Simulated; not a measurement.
# Si2H2O3+ (doublet): geometry and frequencies at several levels

Wanted for Si2H2O3+ (doublet): geometry and frequencies at several levels. Charge +1. Spin multiplicity 2.

Computed with an electronic-structure code (the levels named in each step, unless a step's input says otherwise).

### Step 1. Starting point

Bond lengths: O1–Si2 1.569 Å, Si2–O3 1.573 Å, Si2–O4 1.556 Å, O4–Si5 1.735 Å, O1–H6 0.960 Å, O3–H7 0.959 Å. Angles: O1–Si2–O3 118.4°, O1–Si2–O4 117.2°, O3–Si2–O4 124.4°, Si2–O1–H6 128.8°, Si2–O3–H7 131.0°, Si2–O4–Si5 171.3°.

Structure file:

```xyz
7

O    -0.7409    1.7003    0.8405
Si   -0.7636    0.2512    0.2407
O    -2.1414   -0.5033    0.1604
O     0.5915   -0.3400   -0.2434
Si    2.2061   -0.7695   -0.7093
H    -1.4698    2.2193    1.1896
H    -2.3613   -1.3808   -0.1578
```

### Step 2. A rough first relaxation, PBE-D4/def2-SVP

Contents of input.yaml:

```yaml
crystal:
  periodic: [false, false, false]
  atoms:
    - { symbol: O, position_ang: [-0.74088, 1.70029, 0.84054] }
    - { symbol: Si, position_ang: [-0.76357, 0.2512, 0.24065] }
    - { symbol: O, position_ang: [-2.14143, -0.50327, 0.16042] }
    - { symbol: O, position_ang: [0.59147, -0.33998, -0.24335] }
    - { symbol: Si, position_ang: [2.20607, -0.76952, -0.70926] }
    - { symbol: H, position_ang: [-1.46977, 2.21934, 1.18963] }
    - { symbol: H, position_ang: [-2.36132, -1.38083, -0.15784] }
magnetization:
  spin_polarized: true
  initial_magnetization: 1
total_charge: 1
basis:
  gaussian: { orbitals: def2-SVP }
hamiltonian:
  xc: pbe
  dispersion: d4
relax:
  f_tol: 0.03
  max_steps: 200
```

Run with:

```bash
$ dft run input.yaml --threads 4 --pin off --max-ram 10240MiB --backend cpu --events-out ev --progress --plain --runs-dir out
```

Log:

```text
Warning: RAYON_NUM_THREADS=4 ignored (pool sized by the plan → 4); use --threads N
The last accepted step is kept in <dir> (removed where the run ends without a failure and the disk answers)
Engine: dft, aarch64-unknown-linux-gnu
Functional definition: PBE
  parameter kappa = 0.804
  parameter beta = 0.06672455060314922
  exchange = pbe_x(kappa = kappa, mu = beta*pi^2/3)
  correlation = pbe_c(beta = beta)
937 factors; their error is unknown
mean field evaluation 1: about -21863.8207 eV, gradient 9.4e1 eV
mean field evaluation 2: about -21455.9578 eV, gradient 2.5e2 eV
mean field evaluation 4: about -21894.4232 eV, gradient 3.4e1 eV
mean field evaluation 8: about -21899.1466 eV, gradient 1.3e0 eV
mean field evaluation 16: about -21899.0872 eV, gradient 2.6e-2 eV
mean field evaluation 32: about -21899.0872 eV, gradient 1.1e-5 eV
mean field -21899.08719932 eV, -804.7766108407 hartree, gradient 7.3e-6 eV, S^2 0.754161; 4 other end points of the search recorded, 0 dependent functions left out
the calculation of the forces begins
reference -21899.08723254 eV, -804.7766120614 hartree; 27, 26 occupied and 61, 62 virtual orbitals, 937 factors
relax step   1: F+E_penalty+E_count = -21899.25551483 eV  Δ(F+E_penalty+E_count) = +0.000e0 eV  max|allowed force component| = 1.041e0 eV/Å  Δτ_max = 0.0000 Å  (128 SCF iters, accepted)
these checks for a lower state are left out or cut short: starts, cluster_reference, orbital_swaps, neighbouring_geometries, increment
937 factors; their error is unknown
mean field evaluation 64: about -21899.1529 eV, gradient 2.6e-5 eV
mean field -21899.15290593 eV, -804.7790255138 hartree, gradient 4.0e-6 eV, S^2 0.754167; 0 other end points of the search recorded, 0 dependent functions left out
the calculation of the forces begins
reference -21899.15293944 eV, -804.7790267453 hartree; 27, 26 occupied and 61, 62 virtual orbitals, 937 factors
relax step   2: F+E_penalty+E_count = -21899.31989030 eV  Δ(F+E_penalty+E_count) = -6.438e-2 eV  max|allowed force component| = 6.473e-1 eV/Å  Δτ_max = 0.0257 Å  (60 SCF iters, accepted)
these checks for a lower state are left out or cut short: starts, cluster_reference, orbital_swaps, neighbouring_geometries, increment
937 factors; their error is unknown
mean field -21899.17893178 eV, -804.7799819464 hartree, gradient 6.8e-6 eV, S^2 0.754184; 0 other end points of the search recorded, 0 dependent functions left out
the calculation of the forces begins
reference -21899.17896545 eV, -804.7799831835 hartree; 27, 26 occupied and 61, 62 virtual orbitals, 937 factors
relax step   3: F+E_penalty+E_count = -21899.34451161 eV  Δ(F+E_penalty+E_count) = -2.462e-2 eV  max|allowed force component| = 1.992e-1 eV/Å  Δτ_max = 0.0273 Å  (59 SCF iters, accepted)
these checks for a lower state are left out or cut short: starts, cluster_reference, orbital_swaps, neighbouring_geometries, increment
937 factors; their error is unknown
mean field -21899.18411170 eV, -804.7801723048 hartree, gradient 7.5e-6 eV, S^2 0.754200; 0 other end points of the search recorded, 0 dependent functions left out
the calculation of the forces begins
reference -21899.18414533 eV, -804.7801735409 hartree; 27, 26 occupied and 61, 62 virtual orbitals, 937 factors
relax step   4: F+E_penalty+E_count = -21899.34956939 eV  Δ(F+E_penalty+E_count) = -5.058e-3 eV  max|allowed force component| = 1.538e-1 eV/Å  Δτ_max = 0.0120 Å  (58 SCF iters, accepted)
these checks for a lower state are left out or cut short: starts, cluster_reference, orbital_swaps, neighbouring_geometries, increment
937 factors; their error is unknown
mean field evaluation 96: about -21899.2038 eV, gradient 1.4e-5 eV
mean field -21899.20384018 eV, -804.7808973130 hartree, gradient 4.4e-6 eV, S^2 0.754993; 0 other end points of the search recorded, 0 dependent functions left out
the calculation of the forces begins
reference -21899.20387448 eV, -804.7808985738 hartree; 27, 26 occupied and 61, 62 virtual orbitals, 937 factors
relax step   5: F+E_penalty+E_count = -21899.36889544 eV  Δ(F+E_penalty+E_count) = -1.933e-2 eV  max|allowed force component| = 4.436e-1 eV/Å  Δτ_max = 0.1000 Å  (50 SCF iters, accepted)
these checks for a lower state are left out or cut short: starts, cluster_reference, orbital_swaps, neighbouring_geometries, increment
937 factors; their error is unknown
mean field -21899.23514475 eV, -804.7820477350 hartree, gradient 4.6e-6 eV, S^2 0.756191; 0 other end points of the search recorded, 0 dependent functions left out
the calculation of the forces begins
reference -21899.23517900 eV, -804.7820489935 hartree; 27, 26 occupied and 61, 62 virtual orbitals, 937 factors
relax step   6: F+E_penalty+E_count = -21899.40033460 eV  Δ(F+E_penalty+E_count) = -3.144e-2 eV  max|allowed force component| = 1.134e0 eV/Å  Δτ_max = 0.1099 Å  (49 SCF iters, accepted)
these checks for a lower state are left out or cut short: starts, cluster_reference, orbital_swaps, neighbouring_geometries, increment
937 factors; their error is unknown
mean field evaluation 128: about -21899.3211 eV, gradient 2.6e-5 eV
mean field -21899.32110226 eV, -804.7852066152 hartree, gradient 6.3e-6 eV, S^2 0.756588; 0 other end points of the search recorded, 0 dependent functions left out
the calculation of the forces begins
reference -21899.32113657 eV, -804.7852078761 hartree; 27, 26 occupied and 61, 62 virtual orbitals, 937 factors
relax step   7: F+E_penalty+E_count = -21899.48727929 eV  Δ(F+E_penalty+E_count) = -8.694e-2 eV  max|allowed force component| = 1.341e0 eV/Å  Δτ_max = 0.0753 Å  (45 SCF iters, accepted)
these checks for a lower state are left out or cut short: starts, cluster_reference, orbital_swaps, neighbouring_geometries, increment
937 factors; their error is unknown
mean field -21899.43329820 eV, -804.7893297399 hartree, gradient 1.8e-5 eV, S^2 0.755912; 0 other end points of the search recorded, 0 dependent functions left out
the calculation of the forces begins
reference -21899.43333300 eV, -804.7893310185 hartree; 27, 26 occupied and 61, 62 virtual orbitals, 937 factors
relax step   8: F+E_penalty+E_count = -21899.60065431 eV  Δ(F+E_penalty+E_count) = -1.134e-1 eV  max|allowed force component| = 1.573e0 eV/Å  Δτ_max = 0.1253 Å  (46 SCF iters, accepted)
these checks for a lower state are left out or cut short: starts, cluster_reference, orbital_swaps, neighbouring_geometries, increment
937 factors; their error is unknown
mean field -21899.52737914 eV, -804.7927871506 hartree, gradient 2.6e-5 eV, S^2 0.752273; 0 other end points of the search recorded, 0 dependent functions left out
the calculation of the forces begins
reference -21899.52741438 eV, -804.7927884457 hartree; 27, 26 occupied and 61, 62 virtual orbitals, 937 factors
relax step   9: F+E_penalty+E_count = -21899.69728367 eV  Δ(F+E_penalty+E_count) = -9.663e-2 eV  max|allowed force component| = 1.214e0 eV/Å  Δτ_max = 0.1950 Å  (43 SCF iters, accepted)
these checks for a lower state are left out or cut short: starts, cluster_reference, orbital_swaps, neighbouring_geometries, increment
937 factors; their error is unknown
mean field -21899.60641817 eV, -804.7956917815 hartree, gradient 2.9e-5 eV, S^2 0.752930; 0 other end points of the search recorded, 0 dependent functions left out
the calculation of the forces begins
reference -21899.60645393 eV, -804.7956930955 hartree; 27, 26 occupied and 61, 62 virtual orbitals, 937 factors
relax step  10: F+E_penalty+E_count = -21899.77637037 eV  Δ(F+E_penalty+E_count) = -7.909e-2 eV  max|allowed force component| = 6.234e-1 eV/Å  Δτ_max = 0.0735 Å  (36 SCF iters, accepted)
these checks for a lower state are left out or cut short: starts, cluster_reference, orbital_swaps, neighbouring_geometries, increment
937 factors; their error is unknown
mean field evaluation 160: about -21899.6498 eV, gradient 5.4e-4 eV
mean field -21899.64979164 eV, -804.7972857268 hartree, gradient 1.0e-5 eV, S^2 0.752126; 0 other end points of the search recorded, 0 dependent functions left out
the calculation of the forces begins
reference -21899.64982783 eV, -804.7972870570 hartree; 27, 26 occupied and 61, 62 virtual orbitals, 937 factors
relax step  11: F+E_penalty+E_count = -21899.82002789 eV  Δ(F+E_penalty+E_count) = -4.366e-2 eV  max|allowed force component| = 4.241e-1 eV/Å  Δτ_max = 0.1224 Å  (41 SCF iters, accepted)
these checks for a lower state are left out or cut short: starts, cluster_reference, orbital_swaps, neighbouring_geometries, increment
937 factors; their error is unknown
mean field -21899.61115275 eV, -804.7958657739 hartree, gradient 2.1e-5 eV, S^2 0.751998; 0 other end points of the search recorded, 0 dependent functions left out
the calculation of the forces begins
reference -21899.61118874 eV, -804.7958670965 hartree; 27, 26 occupied and 61, 62 virtual orbitals, 937 factors
relax step  12: F+E_penalty+E_count = -21899.78141146 eV  Δ(F+E_penalty+E_count) = +3.862e-2 eV  max|allowed force component| = 1.923e0 eV/Å  Δτ_max = 0.1150 Å  (37 SCF iters, rejected (line search))
these checks for a lower state are left out or cut short: starts, cluster_reference, orbital_swaps, neighbouring_geometries, increment
937 factors; their error is unknown
mean field -21899.66417002 eV, -804.7978141227 hartree, gradient 2.6e-5 eV, S^2 0.752113; 0 other end points of the search recorded, 0 dependent functions left out
the calculation of the forces begins
reference -21899.66420617 eV, -804.7978154513 hartree; 27, 26 occupied and 61, 62 virtual orbitals, 937 factors
relax step  13: F+E_penalty+E_count = -21899.83434987 eV  Δ(F+E_penalty+E_count) = -1.432e-2 eV  max|allowed force component| = 2.528e-1 eV/Å  Δτ_max = 0.0575 Å  (34 SCF iters, accepted)
these checks for a lower state are left out or cut short: starts, cluster_reference, orbital_swaps, neighbouring_geometries, increment
937 factors; their error is unknown
mean field -21899.67762634 eV, -804.7983086334 hartree, gradient 2.0e-5 eV, S^2 0.752185; 0 other end points of the search recorded, 0 dependent functions left out
the calculation of the forces begins
reference -21899.67766241 eV, -804.7983099588 hartree; 27, 26 occupied and 61, 62 virtual orbitals, 937 factors
relax step  14: F+E_penalty+E_count = -21899.84770179 eV  Δ(F+E_penalty+E_count) = -1.335e-2 eV  max|allowed force component| = 1.971e-1 eV/Å  Δτ_max = 0.0999 Å  (35 SCF iters, accepted)
these checks for a lower state are left out or cut short: starts, cluster_reference, orbital_swaps, neighbouring_geometries, increment
937 factors; their error is unknown
mean field evaluation 192: about -21899.6738 eV, gradient 1.6e-5 eV
mean field -21899.67382351 eV, -804.7981688820 hartree, gradient 1.6e-5 eV, S^2 0.752066; 0 other end points of the search recorded, 0 dependent functions left out
the calculation of the forces begins
reference -21899.67385971 eV, -804.7981702123 hartree; 27, 26 occupied and 61, 62 virtual orbitals, 937 factors
relax step  15: F+E_penalty+E_count = -21899.84529997 eV  Δ(F+E_penalty+E_count) = +2.402e-3 eV  max|allowed force component| = 2.940e-1 eV/Å  Δτ_max = 0.1500 Å  (39 SCF iters, rejected (line search))
these checks for a lower state are left out or cut short: starts, cluster_reference, orbital_swaps, neighbouring_geometries, increment
937 factors; their error is unknown
mean field -21899.68191861 eV, -804.7984663713 hartree, gradient 1.9e-5 eV, S^2 0.752159; 0 other end points of the search recorded, 0 dependent functions left out
the calculation of the forces begins
reference -21899.68195485 eV, -804.7984677033 hartree; 27, 26 occupied and 61, 62 virtual orbitals, 937 factors
relax step  16: F+E_penalty+E_count = -21899.85234195 eV  Δ(F+E_penalty+E_count) = -4.640e-3 eV  max|allowed force component| = 8.429e-2 eV/Å  Δτ_max = 0.0750 Å  (35 SCF iters, accepted)
these checks for a lower state are left out or cut short: starts, cluster_reference, orbital_swaps, neighbouring_geometries, increment
937 factors; their error is unknown
mean field -21899.68296140 eV, -804.7985046930 hartree, gradient 2.4e-5 eV, S^2 0.752139; 0 other end points of the search recorded, 0 dependent functions left out
the calculation of the forces begins
reference -21899.68299764 eV, -804.7985060248 hartree; 27, 26 occupied and 61, 62 virtual orbitals, 937 factors
relax step  17: F+E_penalty+E_count = -21899.85355372 eV  Δ(F+E_penalty+E_count) = -1.212e-3 eV  max|allowed force component| = 7.107e-2 eV/Å  Δτ_max = 0.0318 Å  (34 SCF iters, accepted)
these checks for a lower state are left out or cut short: starts, cluster_reference, orbital_swaps, neighbouring_geometries, increment
937 factors; their error is unknown
mean field -21899.68215940 eV, -804.7984752201 hartree, gradient 1.8e-5 eV, S^2 0.752110; 0 other end points of the search recorded, 0 dependent functions left out
the calculation of the forces begins
reference -21899.68219566 eV, -804.7984765527 hartree; 27, 26 occupied and 61, 62 virtual orbitals, 937 factors
relax step  18: F+E_penalty+E_count = -21899.85290660 eV  Δ(F+E_penalty+E_count) = +6.471e-4 eV  max|allowed force component| = 2.554e-1 eV/Å  Δτ_max = 0.0489 Å  (34 SCF iters, rejected (line search))
these checks for a lower state are left out or cut short: starts, cluster_reference, orbital_swaps, neighbouring_geometries, increment
937 factors; their error is unknown
mean field -21899.68312787 eV, -804.7985108107 hartree, gradient 2.5e-5 eV, S^2 0.752093; 0 other end points of the search recorded, 0 dependent functions left out
the calculation of the forces begins
reference -21899.68316406 eV, -804.7985121408 hartree; 27, 26 occupied and 61, 62 virtual orbitals, 937 factors
relax step  19: F+E_penalty+E_count = -21899.85382399 eV  Δ(F+E_penalty+E_count) = -2.703e-4 eV  max|allowed force component| = 6.652e-2 eV/Å  Δτ_max = 0.0245 Å  (35 SCF iters, accepted)
these checks for a lower state are left out or cut short: starts, cluster_reference, orbital_swaps, neighbouring_geometries, increment
937 factors; their error is unknown
mean field evaluation 224: about -21899.6833 eV, gradient 2.8e-5 eV
mean field -21899.68332382 eV, -804.7985180119 hartree, gradient 2.6e-5 eV, S^2 0.752109; 0 other end points of the search recorded, 0 dependent functions left out
the calculation of the forces begins
reference -21899.68336013 eV, -804.7985193463 hartree; 27, 26 occupied and 61, 62 virtual orbitals, 937 factors
relax step  20: F+E_penalty+E_count = -21899.85402038 eV  Δ(F+E_penalty+E_count) = -1.964e-4 eV  max|allowed force component| = 2.354e-2 eV/Å  Δτ_max = 0.0328 Å  (32 SCF iters, accepted)
937 factors; their error is unknown
mean field evaluation 256: about -21897.5932 eV, gradient 4.2e0 eV
mean field -21899.68332382 eV, -804.7985180119 hartree, gradient 2.6e-5 eV, S^2 0.752109; 3 other end points of the search recorded, 0 dependent functions left out
the calculation of the forces begins
reference -21899.68336013 eV, -804.7985193463 hartree; 27, 26 occupied and 61, 62 virtual orbitals, 937 factors
Total energy: -21899.85405669 eV, -804.8047923290 hartree
Atom 0 at    -0.684692     1.676268     0.701311 Å, force    -0.003247    -0.014907     0.003963 eV/Å
Atom 1 at    -0.830806     0.033862     0.714400 Å, force     0.000245    -0.001644    -0.016256 eV/Å
Atom 2 at    -2.005642    -0.575594    -0.271043 Å, force     0.023540     0.015469     0.013312 eV/Å
Atom 3 at     0.692249    -0.319300    -0.145366 Å, force    -0.000554     0.000856    -0.008219 eV/Å
Atom 4 at     2.100017    -0.550938    -0.836281 Å, force    -0.018371     0.003066     0.011540 eV/Å
Atom 5 at    -1.375917     2.221078     1.125454 Å, force     0.001842     0.004200    -0.004076 eV/Å
Atom 6 at    -2.574639    -1.308145     0.032316 Å, force    -0.003454    -0.007039    -0.000264 eV/Å
Dipole moment:     0.597059    -0.394029    -0.037741 e Å
```

Wall time 31 s (4 threads of Arm Neoverse V1, shared host); peak memory 0.2 GiB.

Relaxation path:

```
step  E - E(step 1) (eV)  largest force component (eV/Å)
   1              0.0000                          1.0406
   2             -0.0644                          0.6473
   3             -0.0890                          0.1992
   4             -0.0941                          0.1538
   5             -0.1134                          0.4436
   6             -0.1448                          1.1344
   7             -0.2318                          1.3410
   8             -0.3451                          1.5733
   9             -0.4418                          1.2143
  10             -0.5209                          0.6234
  11             -0.5645                          0.4241
  12             -0.5259                          1.9231
  13             -0.5788                          0.2528
  14             -0.5922                          0.1971
  15             -0.5898                          0.2940
  16             -0.5968                          0.0843
  17             -0.5980                          0.0711
  18             -0.5974                          0.2554
  19             -0.5983                          0.0665
  20             -0.5985                          0.0235
```

Step 1 is the start. Steps 12, 15, 18 were tried and not accepted.

Before: Bond lengths: O1–Si2 1.569 Å, Si2–O3 1.573 Å, Si2–O4 1.556 Å, O4–Si5 1.735 Å, O1–H6 0.960 Å, O3–H7 0.959 Å. Angles: O1–Si2–O3 118.4°, O1–Si2–O4 117.2°, O3–Si2–O4 124.4°, Si2–O1–H6 128.8°, Si2–O3–H7 131.0°, Si2–O4–Si5 171.3°.

After: Bond lengths: O1–Si2 1.649 Å, Si2–O3 1.650 Å, Si2–O4 1.784 Å, O4–Si5 1.585 Å, O1–H6 0.977 Å, O3–H7 0.976 Å. Angles: O1–Si2–O3 115.2°, O1–Si2–O4 96.8°, O3–Si2–O4 104.3°, Si2–O1–H6 119.3°, Si2–O3–H7 120.4°, Si2–O4–Si5 175.6°.

(Continued in part 2 of 2.)
